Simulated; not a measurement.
# SrBr3: one candidate structure, part 2 of 3

Where does SrBr3 go from the start given, AlF3 type (R-3c, No. 167)?

DFT PBE, scalar-relativistic, plane waves, PAW. Earlier steps stand in the parts before.

### Step 3. Rough relaxation on the coarse mesh

input.yaml

```yaml
crystal:
  lattice:
    - [3.4994502552, 2.0204085467, 5.8891682507]
    - [-3.4994502552, 2.0204085467, 5.8891682507]
    - [0.0, -4.0408170936, 5.8891682507]
  atoms:
    - { symbol: Sr, position: [0.5, 0.5, 0.5] }
    - { symbol: Sr, position: [0.0, 0.0, 0.0] }
    - { symbol: Br, position: [0.1775, 0.3225, 0.75] }
    - { symbol: Br, position: [0.75, 0.1775, 0.3225] }
    - { symbol: Br, position: [0.3225, 0.75, 0.1775] }
    - { symbol: Br, position: [0.8225, 0.6775, 0.25] }
    - { symbol: Br, position: [0.25, 0.8225, 0.6775] }
    - { symbol: Br, position: [0.6775, 0.25, 0.8225] }
basis:
  ecutwfc: 420
kpoints:
  mp_grid: { grid: [3, 3, 3] }
hamiltonian:
  xc: pbe
scf:
  occupations: { method: gaussian, width: 0.1 }
  lower_state_search: "off"
output:
  forces: true
  stress: true
  eigenvalues: true
relax:
  adjacent_minimum: "off"
  f_tol: 0.04
  max_steps: 70
  cell: { stress_tol: 0.4 }
```

The run is started by

```sh
dft run input.yaml --threads 1 --pin off --max-ram 2560MiB --backend cpu --events-out ev --progress --plain --runs-dir out
```

Log:

```text
Warning: RAYON_NUM_THREADS=1 ignored (pool sized by the plan → 1); use --threads N
Engine: dft, aarch64-unknown-linux-gnu
Pseudopotentials: kind: paw
Pseudopotential: Sr, paw, valence charge 10, recommended cutoff 420 eV (normal), Sr.paw
Pseudopotential: Br, paw, valence charge 7, recommended cutoff 420 eV (normal), Br.paw
Functional definition: PBE
  parameter kappa = 0.804
  parameter beta = 0.06672455060314922
  exchange = pbe_x(kappa = kappa, mu = beta*pi^2/3)
  correlation = pbe_c(beta = beta)
Crystal: 8 atoms, lattice volume = 249.830 Å³
Basis set: ecut = 420 eV, 4873 PW (Γ), exchange–correlation on 96×96×96 points (8 copies of the dense FFT grid, shifted against one another)
Bands: 39, of which v1, the nominal top of the filled ones, is band 31 counted from 1 (30 counted from 0)
Symmetry: 12 space group operations
Space group: R-3c (ITA 167), of the structure as read, at distance tolerance 6.3e-5 Å
k-points: 6 of 27
Non-local potential: Sr, projectors of the file, l = 0: 3, l = 1: 2, l = 2: 2
Non-local potential: Br, projectors of the file, l = 0: 2, l = 1: 2, l = 2: 2
PAW form: soft (Blöchl's): semilocal exchange-correlation on the pseudo side does not see the compensation charge
PAW one-centre angular grid: Sr, 110 points (default); XC on 64 Gauss nodes
PAW one-centre angular grid: Br, 110 points (default); XC on 64 Gauss nodes
Initial density: superposition of atomic densities (neutral atoms: chi_scale 0, normalization atom), corrected by the library's trained network
Initial wavefunctions: pseudopotential atomic-orbital guess
Functional: x = pbe(κ = 0.804, μ = 0.2195149727645171), c = pbe(β = 0.06672455060314922)
SCF iter   1: F=—  HF=-23790.575816 eV  |F-HF|=—  |Δ(HF+E_count)|=         —  Δρ=1.43e-3  dr2=6.57e-3  ethr=1.77e-3  ⟨swp⟩=9.5  Hψ=1424  notcnv=0  defer=7
preconditioner: auto → LDOS  [metal: Δε(μ)=0.088 eV  Ē_g=12.591 eV  σ=0.100 eV  W_gap=0.47  n_scr=52 (ndim 8)  ℏωp=17.9 eV  f_vac=0.128  D(μ)=14.80/eV (n_scr^D=156)  β→1.0]
SCF iter   2: F=—  HF=-23790.579576 eV  |F-HF|=—  |Δ(HF+E_count)|=   3.76e-3  Δρ=1.01e-3  dr2=1.68e-3  ethr=1.06e-5  ⟨swp⟩=3.2  Hψ=574  notcnv=0  defer=11
SCF iter   3: F=—  HF=-23790.579244 eV  |F-HF|=—  |Δ(HF+E_count)|=   3.32e-4  Δρ=1.41e-4  dr2=7.49e-5  ethr=2.71e-6  ⟨swp⟩=2.7  Hψ=402  notcnv=0  defer=11
SCF iter   4: F=—  HF=-23790.579111 eV  |F-HF|=—  |Δ(HF+E_count)|=   1.33e-4  Δρ=3.74e-5  dr2=8.66e-6  ethr=1.21e-7  ⟨swp⟩=2.7  Hψ=432  notcnv=0  defer=11
SCF iter   5: F=—  HF=-23790.579109 eV  |F-HF|=—  |Δ(HF+E_count)|=   1.68e-6  Δρ=1.08e-5  dr2=6.42e-7  ethr=1.40e-8  ⟨swp⟩=3.0  Hψ=440  notcnv=0  defer=11
SCF iter   6: F=-23790.579109 eV  HF=-23790.579109 eV  |F-HF|=1.62e-8  |Δ(HF+E_count)|=   1.78e-7  Δρ=4.17e-6  dr2=3.81e-8  ethr=1.61e-10  ⟨swp⟩=15.0  Hψ=1363  notcnv=0
SCF 1 converged in 6 iterations: F = -23790.579109 eV  dr2 = 3.81e-8
relax step   1: F+E_penalty+E_count = -23790.57910895 eV  Δ(F+E_penalty+E_count) = +0.000e0 eV  max|allowed force component| = 1.238e0 eV/Å  Δτ_max = 0.0000 Å  P = +21.567 GPa  Ω = 249.830 Å³  (6 SCF iters, dr2 threshold 1.00e-7 eV, accepted)
Crystal: 8 atoms, lattice volume = 288.282 Å³
Basis set: ecut = 420 eV, 5679 PW (Γ), exchange–correlation on 96×96×96 points (8 copies of the dense FFT grid, shifted against one another)
Initial density: handed on by an earlier stage of this run
Initial wavefunctions: those handed on with the density
iter 1 solved again at ethr=5.52e-4 eV; its pass at ethr=3.10e-3 eV (dr2=3.42e-1 eV) is discarded
SCF iter   1: F=—  HF=-23794.942764 eV  |F-HF|=—  |Δ(HF+E_count)|=         —  Δρ=5.35e-3  dr2=3.43e-1  ethr=5.52e-4  ⟨swp⟩=2.3  Hψ=1380  notcnv=0
preconditioner: auto → LDOS  [metal: Δε(μ)=0.020 eV  Ē_g=12.382 eV  σ=0.100 eV  W_gap=0.11  n_scr=58 (ndim 8)  ℏωp=16.7 eV  f_vac=0.175  D(μ)=21.02/eV (n_scr^D=258)  β→1.0]
SCF iter   2: F=—  HF=-23794.813243 eV  |F-HF|=—  |Δ(HF+E_count)|=   1.30e-1  Δρ=4.31e-3  dr2=5.29e-2  ethr=5.52e-4  ⟨swp⟩=3.0  Hψ=519  notcnv=0  defer=2
SCF iter   3: F=—  HF=-23794.807096 eV  |F-HF|=—  |Δ(HF+E_count)|=   6.15e-3  Δρ=1.76e-3  dr2=1.55e-2  ethr=8.53e-5  ⟨swp⟩=2.3  Hψ=456  notcnv=0  defer=2
SCF iter   4: F=—  HF=-23794.802423 eV  |F-HF|=—  |Δ(HF+E_count)|=   4.67e-3  Δρ=2.19e-4  dr2=1.14e-4  ethr=2.51e-5  ⟨swp⟩=2.0  Hψ=340  notcnv=0  defer=2
SCF iter   5: F=—  HF=-23794.802383 eV  |F-HF|=—  |Δ(HF+E_count)|=   3.94e-5  Δρ=8.36e-5  dr2=1.89e-5  ethr=1.85e-7  ⟨swp⟩=2.0  Hψ=423  notcnv=0  defer=2
SCF iter   6: F=-23794.802382 eV  HF=-23794.802382 eV  |F-HF|=1.18e-7  |Δ(HF+E_count)|=   1.22e-6  Δρ=1.55e-5  dr2=5.85e-7  ethr=1.29e-9  ⟨swp⟩=13.3  Hψ=1539  notcnv=0
SCF 2 converged in 6 iterations: F = -23794.802382 eV  dr2 = 5.85e-7
relax step   2: F+E_penalty+E_count = -23794.80238201 eV  Δ(F+E_penalty+E_count) = -4.223e0 eV  max|allowed force component| = 7.705e-1 eV/Å  Δτ_max = 0.0705 Å  P = +11.021 GPa  Ω = 288.282 Å³  energy of the carried Pulay correction = -2.583e-3 eV  (6 SCF iters, dr2 threshold 8.00e-7 eV, accepted)
Crystal: 8 atoms, lattice volume = 328.361 Å³
Basis set: ecut = 420 eV, 6405 PW (Γ), exchange–correlation on 96×96×96 points (8 copies of the dense FFT grid, shifted against one another)
iter 1 solved again at ethr=7.24e-4 eV; its pass at ethr=3.10e-3 eV (dr2=4.49e-1 eV) is discarded
SCF iter   1: F=—  HF=-23797.424918 eV  |F-HF|=—  |Δ(HF+E_count)|=         —  Δρ=6.39e-3  dr2=4.50e-1  ethr=7.24e-4  ⟨swp⟩=2.3  Hψ=1386  notcnv=0
preconditioner: auto → LDOS  [metal: Δε(μ)=0.023 eV  Ē_g=12.335 eV  σ=0.100 eV  W_gap=0.13  n_scr=58 (ndim 8)  ℏωp=15.6 eV  f_vac=0.175  D(μ)=27.70/eV (n_scr^D=332)  β→1.0]
SCF iter   2: F=—  HF=-23797.236243 eV  |F-HF|=—  |Δ(HF+E_count)|=   1.89e-1  Δρ=3.61e-3  dr2=4.88e-2  ethr=7.24e-4  ⟨swp⟩=3.7  Hψ=477  notcnv=0  defer=1
SCF iter   3: F=—  HF=-23797.239338 eV  |F-HF|=—  |Δ(HF+E_count)|=   3.10e-3  Δρ=1.68e-3  dr2=1.13e-2  ethr=7.87e-5  ⟨swp⟩=3.0  Hψ=495  notcnv=0  defer=6
SCF iter   4: F=—  HF=-23797.236297 eV  |F-HF|=—  |Δ(HF+E_count)|=   3.04e-3  Δρ=2.61e-4  dr2=1.89e-4  ethr=1.83e-5  ⟨swp⟩=2.0  Hψ=347  notcnv=0  defer=6
SCF iter   5: F=—  HF=-23797.236269 eV  |F-HF|=—  |Δ(HF+E_count)|=   2.78e-5  Δρ=7.88e-5  dr2=2.49e-5  ethr=3.04e-7  ⟨swp⟩=2.0  Hψ=414  notcnv=0  defer=7
SCF iter   6: F=—  HF=-23797.236273 eV  |F-HF|=—  |Δ(HF+E_count)|=   3.14e-6  Δρ=2.02e-5  dr2=1.79e-6  ethr=4.02e-8  ⟨swp⟩=2.0  Hψ=328  notcnv=0  defer=7
SCF iter   7: F=-23797.236273 eV  HF=-23797.236273 eV  |F-HF|=4.23e-8  |Δ(HF+E_count)|=   4.36e-7  Δρ=6.64e-6  dr2=2.13e-7  ethr=1.29e-9  ⟨swp⟩=12.8  Hψ=1203  notcnv=0
SCF 3 converged in 7 iterations: F = -23797.236273 eV  dr2 = 2.13e-7
relax step   3: F+E_penalty+E_count = -23797.23627301 eV  Δ(F+E_penalty+E_count) = -2.434e0 eV  max|allowed force component| = 3.937e-1 eV/Å  Δτ_max = 0.1769 Å  P = +3.883 GPa  Ω = 328.361 Å³  energy of the carried Pulay correction = -4.913e-3 eV  (7 SCF iters, dr2 threshold 8.00e-7 eV, accepted)
[... from here on, the SCF cycles and remarks between the steps are left out ...]
relax step   4: F+E_penalty+E_count = -23797.91282990 eV  Δ(F+E_penalty+E_count) = -6.766e-1 eV  max|allowed force component| = 1.843e-1 eV/Å  Δτ_max = 0.1982 Å  P = +0.803 GPa  Ω = 348.246 Å³  energy of the carried Pulay correction = -5.955e-3 eV  (6 SCF iters, dr2 threshold 8.00e-7 eV, accepted)
relax step   5: F+E_penalty+E_count = -23798.07622223 eV  Δ(F+E_penalty+E_count) = -1.634e-1 eV  max|allowed force component| = 3.696e-2 eV/Å  Δτ_max = 0.1950 Å  P = -0.677 GPa  Ω = 349.640 Å³  energy of the carried Pulay correction = -6.026e-3 eV  (6 SCF iters, dr2 threshold 8.00e-7 eV, accepted)
relax step   6: F+E_penalty+E_count = -23798.14044567 eV  Δ(F+E_penalty+E_count) = -6.422e-2 eV  max|allowed force component| = 3.661e-2 eV/Å  Δτ_max = 0.1380 Å  P = -1.216 GPa  Ω = 340.004 Å³  energy of the carried Pulay correction = -5.532e-3 eV  (5 SCF iters, dr2 threshold 8.00e-7 eV, accepted)
relax step   7: F+E_penalty+E_count = -23798.24237840 eV  Δ(F+E_penalty+E_count) = -1.019e-1 eV  max|allowed force component| = 1.823e-1 eV/Å  Δτ_max = 0.1910 Å  P = -1.490 GPa  Ω = 315.751 Å³  energy of the carried Pulay correction = -4.215e-3 eV  (6 SCF iters, dr2 threshold 8.00e-7 eV, accepted)
relax step   8: F+E_penalty+E_count = -23798.39337516 eV  Δ(F+E_penalty+E_count) = -1.510e-1 eV  max|allowed force component| = 1.535e-1 eV/Å  Δτ_max = 0.0425 Å  P = -0.902 GPa  Ω = 295.834 Å³  energy of the carried Pulay correction = -3.048e-3 eV  (6 SCF iters, dr2 threshold 8.00e-7 eV, accepted)
relax step   9: F+E_penalty+E_count = -23798.52450482 eV  Δ(F+E_penalty+E_count) = -1.311e-1 eV  max|allowed force component| = 4.576e-2 eV/Å  Δτ_max = 0.0276 Å  P = -0.039 GPa  Ω = 282.040 Å³  energy of the carried Pulay correction = -2.189e-3 eV  (5 SCF iters, dr2 threshold 8.00e-7 eV, accepted)
relax step  10: F+E_penalty+E_count = -23798.62695697 eV  Δ(F+E_penalty+E_count) = -1.025e-1 eV  max|allowed force component| = 3.850e-2 eV/Å  Δτ_max = 0.0423 Å  P = +0.115 GPa  Ω = 270.715 Å³  energy of the carried Pulay correction = -1.450e-3 eV  (5 SCF iters, dr2 threshold 8.00e-7 eV, accepted)
relax step  11: F+E_penalty+E_count = -23798.73246237 eV  Δ(F+E_penalty+E_count) = -1.055e-1 eV  max|allowed force component| = 3.538e-2 eV/Å  Δτ_max = 0.0319 Å  P = +0.053 GPa  Ω = 262.379 Å³  energy of the carried Pulay correction = -8.855e-4 eV  (5 SCF iters, dr2 threshold 8.00e-7 eV, accepted)
relax step  12: F+E_penalty+E_count = -23798.84338858 eV  Δ(F+E_penalty+E_count) = -1.109e-1 eV  max|allowed force component| = 3.690e-2 eV/Å  Δτ_max = 0.0337 Å  P = +0.018 GPa  Ω = 253.503 Å³  energy of the carried Pulay correction = -2.638e-4 eV  (5 SCF iters, dr2 threshold 8.00e-7 eV, accepted)
relax step  13: F+E_penalty+E_count = -23798.97389274 eV  Δ(F+E_penalty+E_count) = -1.305e-1 eV  max|allowed force component| = 5.787e-2 eV/Å  Δτ_max = 0.0347 Å  P = +0.235 GPa  Ω = 242.637 Å³  energy of the carried Pulay correction = +5.278e-4 eV  (5 SCF iters, dr2 threshold 8.00e-7 eV, accepted)
relax step  14: F+E_penalty+E_count = -23799.13327259 eV  Δ(F+E_penalty+E_count) = -1.594e-1 eV  max|allowed force component| = 5.278e-2 eV/Å  Δτ_max = 0.0369 Å  P = +0.335 GPa  Ω = 233.310 Å³  energy of the carried Pulay correction = +1.236e-3 eV  (5 SCF iters, dr2 threshold 8.00e-7 eV, accepted)
relax step  15: F+E_penalty+E_count = -23799.31478388 eV  Δ(F+E_penalty+E_count) = -1.815e-1 eV  max|allowed force component| = 2.847e-2 eV/Å  Δτ_max = 0.0377 Å  P = +0.303 GPa  Ω = 225.596 Å³  energy of the carried Pulay correction = +1.842e-3 eV  (5 SCF iters, dr2 threshold 8.00e-7 eV, accepted)
relax step  16: F+E_penalty+E_count = -23799.38057005 eV  Δ(F+E_penalty+E_count) = -6.579e-2 eV  max|allowed force component| = 3.018e-2 eV/Å  Δτ_max = 0.0286 Å  P = +0.895 GPa  Ω = 217.567 Å³  energy of the carried Pulay correction = +2.495e-3 eV  (5 SCF iters, dr2 threshold 8.00e-7 eV, accepted)
relax step  17: F+E_penalty+E_count = -23799.20027926 eV  Δ(F+E_penalty+E_count) = +1.803e-1 eV  max|allowed force component| = 6.976e-2 eV/Å  Δτ_max = 0.0117 Å  P = -2.802 GPa  Ω = 241.475 Å³  energy of the carried Pulay correction = +6.146e-4 eV  (6 SCF iters, dr2 threshold 8.00e-7 eV, rejected (line search))
relax step  18: F+E_penalty+E_count = -23799.39408511 eV  Δ(F+E_penalty+E_count) = -1.352e-2 eV  max|allowed force component| = 6.543e-3 eV/Å  Δτ_max = 0.0050 Å  P = +0.214 GPa  Ω = 221.370 Å³  energy of the carried Pulay correction = +2.183e-3 eV  (7 SCF iters, accepted)
relax step  19: F+E_penalty+E_count = -23799.46322151 eV  Δ(F+E_penalty+E_count) = -6.914e-2 eV  max|allowed force component| = 6.729e-3 eV/Å  Δτ_max = 0.0000 Å  P = +0.678 GPa  Ω = 221.370 Å³  stress off target by 9.03e-1 GPa  SCF on the basis re-selected at this cell (its energy is not comparable with the rows above)  (5 SCF iters)
relax step  20: F+E_penalty+E_count = -23799.47830275 eV  Δ(F+E_penalty+E_count) = -1.508e-2 eV  max|allowed force component| = 1.195e-3 eV/Å  Δτ_max = 0.0034 Å  P = +0.167 GPa  Ω = 224.472 Å³  energy of the carried Pulay correction = -1.956e-4 eV  (5 SCF iters, dr2 threshold 8.00e-7 eV, accepted)
iter 1 solved again at ethr=1.17e-7 eV; its pass at ethr=3.10e-3 eV (dr2=7.26e-5 eV) is discarded
SCF iter   1: F=—  HF=-23799.478555 eV  |F-HF|=—  |Δ(HF+E_count)|=         —  Δρ=1.06e-5  dr2=1.59e-7  ethr=1.17e-7  ⟨swp⟩=5.0  Hψ=2222  notcnv=0
preconditioner: auto → Resta (q_TF=auto, 2.202 Å⁻¹)  ε∞=3.4  [insulator: Δε(μ)=1.477 eV  Ē_g=12.309 eV  σ=0.100 eV  W_gap=1.00  n_scr=32 (ndim 8)  ℏωp=18.9 eV  f_vac=0.000  D(μ)=0.00/eV (n_scr^D=0)  ε∞_Penn≈3.4]
SCF iter   2: F=—  HF=-23799.478469 eV  |F-HF|=—  |Δ(HF+E_count)|=   8.63e-5  Δρ=5.78e-6  dr2=5.04e-8  ethr=2.56e-10  ⟨swp⟩=3.3  Hψ=530  notcnv=0
SCF iter   3: F=-23799.478469 eV  HF=-23799.478469 eV  |F-HF|=1.28e-9  |Δ(HF+E_count)|=   7.27e-8  Δρ=7.93e-7  dr2=2.22e-9  ethr=8.26e-12  ⟨swp⟩=11.0  Hψ=1427  notcnv=0
SCF 21 converged in 3 iterations: F = -23799.478469 eV  dr2 = 2.22e-9
relax step  21: F+E_penalty+E_count = -23799.47846897 eV  Δ(F+E_penalty+E_count) = -1.662e-4 eV  max|allowed force component| = 1.171e-3 eV/Å  Δτ_max = 0.0000 Å  P = +0.166 GPa  Ω = 224.472 Å³  stress off target by 2.53e-1 GPa  SCF on the basis re-selected at this cell (its energy is not comparable with the rows above)  (3 SCF iters)
basis re-selected at this cell: Δ(F+E_penalty+E_count) = -1.662e-4 eV, ΔP = -0.001 GPa vs the last step (what re-selecting the basis moved, of the pressure what is left beyond the Pulay correction that the steps carried, after the strain that the cell walked since its last selection, with what the two solves' SCF thresholds leave and, on support functions, any second-order correction that the steps lacked; it is no measure of the basis error at this ecutwfc). This SCF's stress stands 2.53e-1 GPa from its target on what of the cell is left free (relax.cell.stress_tol is 4.00e-1 GPa) and its largest allowed force component is 1.17e-3 eV/Å (relax.f_tol is 4.00e-2 eV/Å): within both
SCF converged after 3 iterations
Free energy (F): -23799.478469 eV
Harris-Foulkes:  -23799.478469 eV  (|F-HF|=1.28e-9)
Internal energy: -23799.478469 eV  (E = F + TS)
E sigma→0 (E₀):  -23799.478469 eV
Fermi energy:    5.582127 eV
--- Per-component energies (eV) ---
  E_band       = -246.631969
  E_kinetic    = 1285.309550
  E_local      = -2299.576028  (includes V_loc(G=0)·N_el)
  E_nonlocal   = 825.033947
  E_hartree    = 518.899105
  E_xc         = -1931.674645
  E_vxc        = -943.378100  (∫ρ·V_xc dr)
  E_paw        = -18869.936186  (= ΣΔE_a)
  E_vpaw       = -151.820551  (= ΣTr[D̂ρ^β])
  E_aug_tail   = -0.000002  (compensation charges beyond the density's cutoff)
  E_ewald      = -3327.534210
  E_smearing   = -0.000000  (= −TS)
  E_closure    = 0.000000  (closes the sum)
  Σ components = -23799.478469   (vs F -23799.478469, Δ=0.00e0)
--- Forces (eV/Å), atoms counted from 1 ---
  atom   1  Sr     0.00000000     0.00000000    -0.00000000
  atom   2  Sr    -0.00000000    -0.00000000    -0.00000000
  atom   3  Br     0.00117067     0.00000000    -0.00000000
  atom   4  Br    -0.00058533     0.00101383     0.00000000
  atom   5  Br    -0.00058533    -0.00101383    -0.00000000
  atom   6  Br    -0.00117067     0.00000000    -0.00000000
  atom   7  Br     0.00058533    -0.00101383    -0.00000000
  atom   8  Br     0.00058533     0.00101383     0.00000000
  max |Σ_I F_I| component: 4.12e-18 eV/Å
--- Stress (GPa, compression-positive) ---
        0.253458       0.000000      -0.000000
        0.000000       0.253458       0.000000
       -0.000000       0.000000      -0.008314
  P = ⅓ Tr σ = 0.1662 GPa (1.662 kbar)
--- Band table (eV; the first three rows and the last of 6) ---
  k-point 0: bands = ["-29.3550", "-29.3538", "-11.3412", "-11.3412", "-11.3398", "-11.3121", "-11.3088", "-11.3088", "-9.4783", "-8.8551", "-8.8551", "-7.9892", "-7.9892", "-7.9813", "1.0136", "1.0136", "1.5805", "1.9186", "1.9255", "1.9255", "3.1620", "3.1620", "3.1737", "3.9488", "3.9813", "3.9813", "4.1215", "4.2041", "4.2041", "6.3753", "6.3811", "6.3811", "9.1806", "10.5568", "10.5568", "10.7185", "11.6025", "11.6025", "11.6537"]
  k-point 1: bands = ["-29.3547", "-29.3541", "-11.3644", "-11.3516", "-11.3310", "-11.3310", "-11.3158", "-11.3143", "-9.2594", "-8.9404", "-8.6890", "-8.2694", "-8.0004", "-7.9977", "1.0669", "1.0753", "1.8125", "1.8162", "2.2689", "2.4967", "3.2364", "3.2391", "3.2493", "3.3877", "3.8821", "4.0514", "4.0768", "4.3280", "4.3295", "4.6331", "6.3482", "6.3499", "10.0818", "10.1764", "10.5149", "10.5294", "10.7623", "10.9834", "11.3520"]
  k-point 2: bands = ["-29.3545", "-29.3541", "-11.3895", "-11.3855", "-11.3256", "-11.3222", "-11.3166", "-11.3116", "-9.0841", "-8.8428", "-8.6822", "-8.3280", "-8.2245", "-8.0117", "1.0889", "1.7717", "1.9087", "1.9318", "2.3883", "2.5843", "2.8385", "2.8938", "3.1610", "3.7102", "3.8750", "4.0144", "4.1636", "4.4048", "4.4594", "4.6448", "4.8405", "6.3214", "10.0708", "10.2078", "10.4052", "10.4617", "10.7975", "10.8199", "11.1679"]
  k-point 5: bands = ["-29.3543", "-29.3542", "-11.3831", "-11.3668", "-11.3666", "-11.3294", "-11.3270", "-11.3156", "-8.9100", "-8.7116", "-8.7045", "-8.3089", "-8.2997", "-8.2549", "1.6642", "1.9551", "1.9650", "1.9748", "2.4132", "2.5486", "2.5637", "3.3474", "3.5483", "3.5504", "3.6738", "3.9333", "3.9512", "4.3574", "4.3600", "4.7489", "4.8115", "4.8138", "10.1410", "10.1475", "10.4352", "10.8293", "10.9526", "10.9612", "11.1258"]
--- Relaxed structure (19 steps of the walk, 18 accepted, 2 SCFs on fresh bases) ---
  F+E_penalty+E_count = -23799.47846897 eV   max|allowed force component| = 1.171e-3 eV/Å   (the final SCF, on the basis selected at the relaxed cell)
  cell:  # Å, volume = 224.4718 Å³
    - [4.279842285834718, 2.4709680957957945, 3.5376561996644873]
    - [-4.279842285834718, 2.4709680957957945, 3.5376561996644873]
    - [-3.88009470116674e-33, -4.941936191651658, 3.537656199622529]
  atoms:
    - { symbol: Sr, position: [0.5000000000000001, 0.5000000000000001, 0.5] }
    - { symbol: Sr, position: [2.2307813751137933e-18, 1.9906703226860167e-18, -4.221451697825473e-18] }
    - { symbol: Br, position: [0.0005267799600808254, 0.49947322003991923, 0.75] }
    - { symbol: Br, position: [0.7500000000000002, 0.0005267799600809364, 0.4994732200399193] }
    - { symbol: Br, position: [0.4994732200399191, 0.75, 0.0005267799600808809] }
    - { symbol: Br, position: [0.9994732200399191, 0.5005267799600808, 0.24999999999999994] }
    - { symbol: Br, position: [0.25000000000000017, 0.9994732200399195, 0.5005267799600809] }
    - { symbol: Br, position: [0.5005267799600809, 0.25, 0.9994732200399191] }
```

Wall time 74 s (1 thread of Arm Neoverse V2, shared host); peak memory 0.45 GiB.

Step by step:

| step | energy from step 1 (eV/cell) | largest force component (eV/Å) | pressure (GPa) | volume (Å³) |
| --- | --- | --- | --- | --- |
| 1 | 0.0000 | 1.2378 | 21.57 | 249.83 |
| 2 | -4.2233 | 0.7705 | 11.02 | 288.28 |
| 3 | -6.6572 | 0.3937 | 3.88 | 328.36 |
| 4 | -7.3337 | 0.1843 | 0.80 | 348.25 |
| 5 | -7.4971 | 0.0370 | -0.68 | 349.64 |
| 6 | -7.5613 | 0.0366 | -1.22 | 340.00 |
| 7 | -7.6633 | 0.1823 | -1.49 | 315.75 |
| 8 | -7.8143 | 0.1535 | -0.90 | 295.83 |
| 9 | -7.9454 | 0.0458 | -0.04 | 282.04 |
| 10 | -8.0478 | 0.0385 | 0.11 | 270.71 |
| 11 | -8.1534 | 0.0354 | 0.05 | 262.38 |
| 12 | -8.2643 | 0.0369 | 0.02 | 253.50 |
| 13 | -8.3948 | 0.0579 | 0.23 | 242.64 |
| 14 | -8.5542 | 0.0528 | 0.34 | 233.31 |
| 15 | -8.7357 | 0.0285 | 0.30 | 225.60 |
| 16 | -8.8015 | 0.0302 | 0.90 | 217.57 |
| 17 | -8.6212 | 0.0698 | -2.80 | 241.48 |
| 18 | -8.8150 | 0.0065 | 0.21 | 221.37 |
| 19 | -8.8841 | 0.0067 | 0.68 | 221.37 |
| 20 | -8.8992 | 0.0012 | 0.17 | 224.47 |
| 21 | -8.8994 | 0.0012 | 0.17 | 224.47 |

Step 1 is the start. Steps 19, 21 each repeat the geometry before them on a plane-wave basis chosen anew, so the energy can jump there without any move. Step 17 was tried and not accepted.

Lengths and angles in the start's conventional setting:

|  | before | after | change |
| --- | --- | --- | --- |
| a (Å) | 6.999 | 8.560 | +22.3 % |
| b (Å) | 6.999 | 8.560 | +22.3 % |
| c (Å) | 17.668 | 10.613 | -39.9 % |
| volume (Å³/atom) | 31.23 | 28.06 | -10.2 % |
| shortest distance (Å) | 2.551 | 3.039 | +19.1 % |
| space group (0.01 Å) | R-3c | R-3c | same |

Forces and stress were held to the start's 12 operations: a distortion of lower symmetry was not tested.

(Continued in part 3 of 3.)
